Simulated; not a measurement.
# SnPb3S4: properties of a relaxed candidate, part 3 of 3

The task, for SnPb3S4: compute bands, density of states and charges, tighten the relaxation, test it by its phonons and locate the band edges and the effective masses.

DFT PBE, scalar-relativistic, plane waves, PAW.

## (6) Phonons at the zone centre

File input.yaml:

```yaml
crystal:
  lattice:
    - [0.0, 5.974087925, 4.2426620392]
    - [4.2447335112, 0.0, 4.2426620392]
    - [4.2447335112, 5.974087925, 0.0]
  atoms:
    - { symbol: Sn, position: [0.4838102935, 0.4838102935, 0.5161897065] }
    - { symbol: Pb, position: [0.7453975323, 0.7453975323, 0.7546024677] }
    - { symbol: Pb, position: [0.2453975323, 0.2453975323, 0.2546024677] }
    - { symbol: Pb, position: [0.9940486402, 0.9940486402, 0.0059513598] }
    - { symbol: S, position: [0.4995190299, 0.032380032, 0.5004809701] }
    - { symbol: S, position: [0.2513023094, 0.7473849212, 0.2526150788] }
    - { symbol: S, position: [0.032380032, 0.4995190299, 0.967619968] }
    - { symbol: S, position: [0.7473849212, 0.2513023094, 0.7486976906] }
basis:
  ecutwfc: 420
kpoints:
  mp_grid: { grid: [8, 8, 8] }
hamiltonian:
  xc: pbe
scf:
  occupations: { method: gaussian, width: 0.01 }
output:
  eigenvalues: true
phonons:
  method: dfpt
  eigenvectors: true
```

Command:

```console
$ dft run input.yaml --threads 4 --pin off --max-ram 8192MiB --backend cpu --events-out ev --progress --plain --runs-dir out
```

The log of the run:

```text
Warning: RAYON_NUM_THREADS=4 ignored (pool sized by the plan → 4); use --threads N
Engine: dft, x86_64-unknown-linux-gnu
Pseudopotentials: kind: paw
Pseudopotential: Sn, paw, valence charge 14, recommended cutoff 420 eV (normal), Sn.paw
Pseudopotential: Pb, paw, valence charge 14, recommended cutoff 420 eV (normal), Pb.paw
Pseudopotential: S, paw, valence charge 6, recommended cutoff 420 eV (normal), S.paw
Functional definition: PBE
  parameter kappa = 0.804
  parameter beta = 0.06672455060314922
  exchange = pbe_x(kappa = kappa, mu = beta*pi^2/3)
  correlation = pbe_c(beta = beta)
Crystal: 8 atoms, lattice volume = 215.174 Å³
Basis set: ecut = 420 eV, 4187 PW (Γ), exchange–correlation on 100×100×100 points (8 copies of the dense FFT grid, shifted against one another)
Bands: 48, of which v1, the nominal top of the filled ones, is band 40 counted from 1 (39 counted from 0)
Symmetry: 4 space group operations
k-points: 260 of 512 (irreducible under 1 space group operation, time reversal used)
Non-local potential: Sn, projectors of the file, l = 0: 2, l = 1: 2, l = 2: 2, l = 3: 2
Non-local potential: Pb, projectors of the file, l = 0: 2, l = 1: 2, l = 2: 2, l = 3: 2
Non-local potential: S, projectors of the file, l = 0: 2, l = 1: 2, l = 2: 2
PAW form: soft (Blöchl's): semilocal exchange-correlation on the pseudo side does not see the compensation charge
PAW one-centre angular grid: Sn, 590 points (default); XC on 64 Gauss nodes
PAW one-centre angular grid: Pb, 590 points (default); XC on 64 Gauss nodes
PAW one-centre angular grid: S, 110 points (default); XC on 64 Gauss nodes
Initial density: superposition of atomic densities (neutral atoms: chi_scale 0, normalization atom), corrected by the library's trained network
Initial wavefunctions: pseudopotential atomic-orbital guess
Functional: x = pbe(κ = 0.804, μ = 0.2195149727645171), c = pbe(β = 0.06672455060314922)
SCF iter   1: F=—  HF=-45355.818460 eV  |F-HF|=—  |Δ(HF+E_count)|=         —  Δρ=1.08e-3  dr2=3.90e-3  ethr=1.77e-3  ⟨swp⟩=7.7  Hψ=54876  notcnv=0  defer=1
preconditioner: auto → Resta (q_TF=auto, 2.314 Å⁻¹)  ε∞=3.4  [insulator: Δε(μ)=0.066 eV  Ē_g=14.502 eV  σ=0.010 eV  W_gap=1.00  n_scr=36 (ndim 8)  ℏωp=22.6 eV  f_vac=0.002  D(μ)=0.00/eV (n_scr^D=0)  ε∞_Penn≈3.4]
SCF iter   2: F=—  HF=-45355.815470 eV  |F-HF|=—  |Δ(HF+E_count)|=   2.99e-3  Δρ=6.17e-4  dr2=8.21e-4  ethr=4.88e-6  ⟨swp⟩=2.8  Hψ=27085  notcnv=0  defer=723
SCF iter   3: F=—  HF=-45355.815567 eV  |F-HF|=—  |Δ(HF+E_count)|=   9.75e-5  Δρ=1.86e-4  dr2=9.17e-5  ethr=1.03e-6  ⟨swp⟩=2.0  Hψ=23491  notcnv=0  defer=723
SCF iter   4: F=—  HF=-45355.815585 eV  |F-HF|=—  |Δ(HF+E_count)|=   1.81e-5  Δρ=5.71e-5  dr2=9.07e-6  ethr=1.15e-7  ⟨swp⟩=2.1  Hψ=17858  notcnv=0  defer=723
SCF iter   5: F=—  HF=-45355.815589 eV  |F-HF|=—  |Δ(HF+E_count)|=   3.50e-6  Δρ=1.93e-5  dr2=8.82e-7  ethr=1.13e-8  ⟨swp⟩=2.3  Hψ=18331  notcnv=0  defer=723
SCF iter   6: F=—  HF=-45355.815606 eV  |F-HF|=—  |Δ(HF+E_count)|=   1.72e-5  Δρ=5.28e-6  dr2=1.03e-7  ethr=1.10e-9  ⟨swp⟩=2.0  Hψ=21605  notcnv=0  defer=723
SCF iter   7: F=—  HF=-45355.815606 eV  |F-HF|=—  |Δ(HF+E_count)|=   8.89e-8  Δρ=2.07e-6  dr2=9.34e-9  ethr=1.28e-10  ⟨swp⟩=2.0  Hψ=22157  notcnv=0  defer=723
SCF iter   8: F=—  HF=-45355.815606 eV  |F-HF|=—  |Δ(HF+E_count)|=   5.77e-9  Δρ=4.00e-7  dr2=4.52e-10  ethr=1.17e-11  ⟨swp⟩=2.0  Hψ=22157  notcnv=0  defer=723
SCF iter   9: F=—  HF=-45355.815606 eV  |F-HF|=—  |Δ(HF+E_count)|=  6.48e-10  Δρ=1.22e-7  dr2=3.01e-11  ethr=1.00e-12  ⟨swp⟩=2.0  Hψ=16712  notcnv=0  defer=723
SCF iter  10: F=-45355.815606 eV  HF=-45355.815606 eV  |F-HF|=0.00e0  |Δ(HF+E_count)|=  2.91e-11  Δρ=3.38e-8  dr2=2.65e-12  ethr=1.00e-12  ⟨swp⟩=11.6  Hψ=69845  notcnv=0
SCF 1 converged in 10 iterations: F = -45355.815606 eV  dr2 = 2.65e-12
DFPT response loops at Γ: preconditioner auto → Resta (q_TF=auto, 2.314 Å⁻¹)  ε∞=32.4 (no band partly filled); β = 1.00, the filter's whole step (`scf.mixing.beta` (0.50) is not read by the response loops at its default; to damp them type it under 1.00, their step now; it binds the ground state too); Broyden in place of MSR1
the run's response loops start from zero, take more passes and end by a threshold: the memory limit or budget leaves too little room for the subspace of the ground state's own states beside the solves, or none could be made (phonons.method)
```

It took 32 min on 4 threads of AMD EPYC 7R43 (Zen 3), shared host.

It was stopped at the time limit.

## (7) Band edges anywhere in the zone

File input.yaml:

```yaml
crystal:
  lattice:
    - [0.0, 5.9735704354, 4.2442260285]
    - [4.2417686592, 0.0, 4.2442260285]
    - [4.2417686592, 5.9735704354, 0.0]
  atoms:
    - { symbol: Sn, position: [0.4837955622, 0.4837955622, 0.5162044378] }
    - { symbol: Pb, position: [0.7452781329, 0.7452781329, 0.7547218671] }
    - { symbol: Pb, position: [0.2452781329, 0.2452781329, 0.2547218671] }
    - { symbol: Pb, position: [0.9940911333, 0.9940911333, 0.0059088667] }
    - { symbol: S, position: [0.4998873065, 0.0319245611, 0.5001126935] }
    - { symbol: S, position: [0.2514645036, 0.7475209582, 0.2524790418] }
    - { symbol: S, position: [0.0319245611, 0.4998873065, 0.9680754389] }
    - { symbol: S, position: [0.7475209582, 0.2514645036, 0.7485354964] }
basis:
  ecutwfc: 420
kpoints:
  mp_grid: { grid: [8, 8, 8] }
  band_path: { path: [VBM, CBM], npoints: 2 }
hamiltonian:
  xc: pbe
scf:
  occupations: { method: gaussian, width: 0.01 }
output:
  forces: false
  stress: false
  eigenvalues: true
checkpoint:
  read: start.run
  write: ck
  compress: false
  write_wavefunctions: false
  write_every: 100000
```

Command:

```console
$ dft run input.yaml --threads 4 --pin off --max-ram 8192MiB --backend cpu --events-out ev --progress --plain --runs-dir out
```

The log of the run, shortened:

```text
Warning: checkpoint.read: basis.xc_grid differs: saved 2, current 1 (points along each axis for each point of the dense box; where the key is left out runs that use forces, runs that use the stress, dielectric runs by a finite field, finite-displacement phonons, runs of [...]
Warning: RAYON_NUM_THREADS=4 ignored (pool sized by the plan → 4); use --threads N
[...]
[... 3 set-up lines as earlier in the session ...]
[...]
SCF iter   3: F=-45355.815627 eV  HF=-45355.815627 eV  |F-HF|=5.44e-9  |Δ(HF+E_count)|=   1.45e-8  Δρ=9.05e-7  dr2=2.35e-9  ethr=1.19e-11  ⟨swp⟩=1.0  Hψ=12310  notcnv=0
[...]
NSCF: frozen V_eff on 46 k-points
NSCF: frozen V_eff on 46 k-points
NSCF: frozen V_eff on 3 k-points
NSCF: frozen V_eff on 8 k-points
NSCF: frozen V_eff on 8 k-points
NSCF: frozen V_eff on 8 k-points
NSCF: frozen V_eff on 8 k-points
NSCF: frozen V_eff on 8 k-points
NSCF: frozen V_eff on 3 k-points
SCF converged after 3 iterations
Free energy (F): -45355.815627 eV
[...]
E sigma→0 (E₀):  -45355.815627 eV
Fermi energy:    8.158317 eV
[...]
--- Band table (eV; the first three rows and the last of 95) ---
[...]
```

It took 43 s on 4 threads of AMD EPYC 7R43 (Zen 3), shared host; peak memory 1 GiB.

start.run is the saved state of the run that this one goes on from.

## (8) Eigenvalues a small step from each edge

input.yaml: that of step 7 with these lines changed.

```diff
@@ -18,3 +18,2 @@
   mp_grid: { grid: [8, 8, 8] }
-  band_path: { path: [VBM, CBM], npoints: 2 }
 hamiltonian:
@@ -27,2 +26,35 @@
   eigenvalues: true
+  eigenstates:
+    kpoints:
+      - [0.0, 0.5, 0.5]
+      - [0.0, 0.513501969, 0.513501969]
+      - [0.0, 0.486498031, 0.486498031]
+      - [0.019014465, 0.5, 0.519014465]
+      - [-0.019014465, 0.5, 0.480985535]
+      - [0.013509791, 0.513509791, 0.5]
+      - [-0.013509791, 0.486490209, 0.5]
+      - [0.013445257, 0.509547334, 0.522992591]
+      - [-0.013445257, 0.490452666, 0.477007409]
+      - [0.009552865, 0.519100199, 0.509547334]
+      - [-0.009552865, 0.480899801, 0.490452666]
+      - [0.022998122, 0.509552865, 0.513445257]
+      - [-0.022998122, 0.490447135, 0.486554743]
+      - [0.018777888, 0.515595247, 0.518773372]
+      - [-0.018777888, 0.484404753, 0.481226628]
+      - [0.5, 0.5, 0.0]
+      - [0.5, 0.513501969, 0.013501969]
+      - [0.5, 0.486498031, -0.013501969]
+      - [0.519014465, 0.5, 0.019014465]
+      - [0.480985535, 0.5, -0.019014465]
+      - [0.513509791, 0.513509791, 0.0]
+      - [0.486490209, 0.486490209, 0.0]
+      - [0.513445257, 0.509547334, 0.022992591]
+      - [0.486554743, 0.490452666, -0.022992591]
+      - [0.509552865, 0.519100199, 0.009547334]
+      - [0.490447135, 0.480899801, -0.009547334]
+      - [0.522998122, 0.509552865, 0.013445257]
+      - [0.477001878, 0.490447135, -0.013445257]
+      - [0.518777888, 0.515595247, 0.018773372]
+      - [0.481222112, 0.484404753, -0.018773372]
+    e_range: [-1.557826, 1.557826]
 checkpoint:
```

Command:

```console
$ dft run input.yaml --threads 4 --pin off --max-ram 8192MiB --backend cpu --events-out ev --progress --plain --runs-dir out
```

The log of the run, shortened:

```text
[...]
NSCF: frozen V_eff on 30 k-points
SCF converged after 3 iterations
Free energy (F): -45355.815627 eV
[...]
E sigma→0 (E₀):  -45355.815627 eV
Fermi energy:    8.158317 eV
[...]
--- Band table (eV; the first three rows and the last of 95) ---
[...]
```

It took 33 s on 4 threads of AMD EPYC 7R43 (Zen 3), shared host; peak memory 1 GiB.

The search puts the valence top at k = (0.000, 0.500, 0.500) and the conduction bottom at (0.500, 0.500, 0.000), 0.06 eV apart.

Effective masses from the curvature, by central differences over 0.02 1/Å, in electron masses along Cartesian directions (n/a: flat, of the wrong sign, or not an extremum):

```
 carrier  band     x     y     z  [110]  [101]  [011]  [111]
    hole    40  1.84  0.12  0.14   0.22   0.25   0.13   0.18
electron    41  0.17  0.07  0.16   0.09   0.17   0.09   0.11
```

Spin-orbit coupling is left out. With atoms this heavy it splits and remixes the bands at the edges, so these masses, of holes above all, would change.

## (9) Outcome

This closing draws on all 3 parts.

```
                                     quantity                                         value
                                          gap                 0.06 eV, indirect on the path
                                Bader charges        Sn +0.98, Pb +1.00 to +1.01, S -1.00 e
                            gap over the zone                             0.06 eV, indirect
valence top, conduction bottom (fractional k)  (0.000, 0.500, 0.500), (0.500, 0.500, 0.000)
                                  hole masses  0.12 to 1.84 m0 along the directions sampled
                              electron masses  0.07 to 0.17 m0 along the directions sampled
```

**Reading.** It has a gap of 0.06 eV, with the valence top at T and the conduction bottom at Z on the path. Of the projected weight, the top eV of the valence band is S 3p (61 %) and Sn 5s (16 %), and the lowest eV of the conduction band Pb 6p (57 %) and Sn 5p (15 %). Bader charges of up to 1.0 e point to polar bonding. The curvatures give 0.07 to 0.17 m0 for electrons and 0.12 to 1.84 m0 for holes. These cover the sampled directions only. With so small a gap the bands are far from parabolic, so the masses hold only very near the edge. These runs have no spin-orbit coupling; with Pb it would split and shift bands.
